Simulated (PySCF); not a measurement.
# SrF (SMILES [F][Sr]) at UHF/3-21G

Aim: the vertical ionisation energy of SrF at UHF/3-21G, from 2 runs. 

The calculation is run with PySCF 2.14.0.

3 further runs of the same task are left out: 1 that didn't finish, 2 set aside as unsound or not needed. Runs told in other sessions of the task aren't counted.

## Step 1: The molecule

SrF: 2 atoms, total charge 0, spin state doublet. As SMILES, `[F][Sr]`. Geometry: a GFN2-xTB relaxation, a rough one for these elements and not checked as a minimum.

Bond lengths: F1–Sr2 1.943 Å.

## Step 2: A single-point energy at UHF/3-21G

geometry.xyz reads:

```xyz
2
FSr
F      0.000000     0.000000     0.000000
Sr     0.000000     0.000000     1.943020
```

job.py reads:

```python
# SrF
from pyscf import gto, scf

system = gto.M(
    atom='geometry.xyz',
    verbose=3,
    max_memory=1860,
    spin=1,
    basis='3-21g',
    charge=0,
)

mf = scf.UHF(system)
mf.conv_tol = 1e-10
mf.kernel()
if not mf.converged:
    mf = mf.newton().run(mf.mo_coeff, mf.mo_occ)

energy = mf.e_tot
print('E = %.10f Eh' % energy)
```

The run is started by

```
$ OMP_NUM_THREADS=1 python job.py
```

Standard output:

```text
converged SCF energy = -3215.98394110535  <S^2> = 0.75072456  2S+1 = 2.0007244
E = -3215.9839411054 Eh
```

Run time: 0.6 s. Hardware: 1 thread of Arm Neoverse V2, shared host; peak memory 0.12 GiB.

## Step 3: The singlet cation, same level

start.xyz reads:

```xyz
2

F      0.000000     0.000000     0.000000
Sr     0.000000     0.000000     1.943020
```

run.py reads:

```python
from pyscf import gto, scf

system = gto.M(
    atom='start.xyz',
    charge=1,
    verbose=3,
    basis='3-21g',
    spin=0,
    max_memory=1860,
)

mf = scf.RHF(system)
mf.conv_tol = 1e-10
mf.kernel()
if not mf.converged:
    mf = mf.newton().run(mf.mo_coeff, mf.mo_occ)

etot = mf.e_tot
print('E = %.10f Eh' % etot)
```

The run is started by

```
$ OMP_NUM_THREADS=1 python run.py
```

Standard output:

```text
converged SCF energy = -3215.79158120746
E = -3215.7915812075 Eh
```

It took 0.62 s on 1 thread of Arm Neoverse V2, shared host; peak memory 0.12 GiB.

## Step 4: What came out

Level: UHF/3-21G.

```
                                          quantity           value
                         doublet SrF: total energy  -3215.98394 Eh
                        doublet SrF: dipole moment          2.78 D
   doublet SrF: HOMO energy (highest over α and β)        -5.26 eV
    doublet SrF: LUMO energy (lowest over α and β)         0.16 eV
                                 doublet SrF: ⟨S²⟩           0.751
                      singlet cation: total energy  -3215.79158 Eh
                       singlet cation: HOMO energy       -15.60 eV
                       singlet cation: LUMO energy        -5.21 eV
                     singlet cation: HOMO–LUMO gap        10.39 eV
vertical ionisation energy (to the singlet cation)        5.234 eV
```

In words: Removing an electron at fixed nuclei costs 5.23 eV (505 kJ/mol). Relativity is left out (doublet SrF) although the molecule holds a heavy atom. Relativity is left out (singlet cation) although the molecule holds a heavy atom.
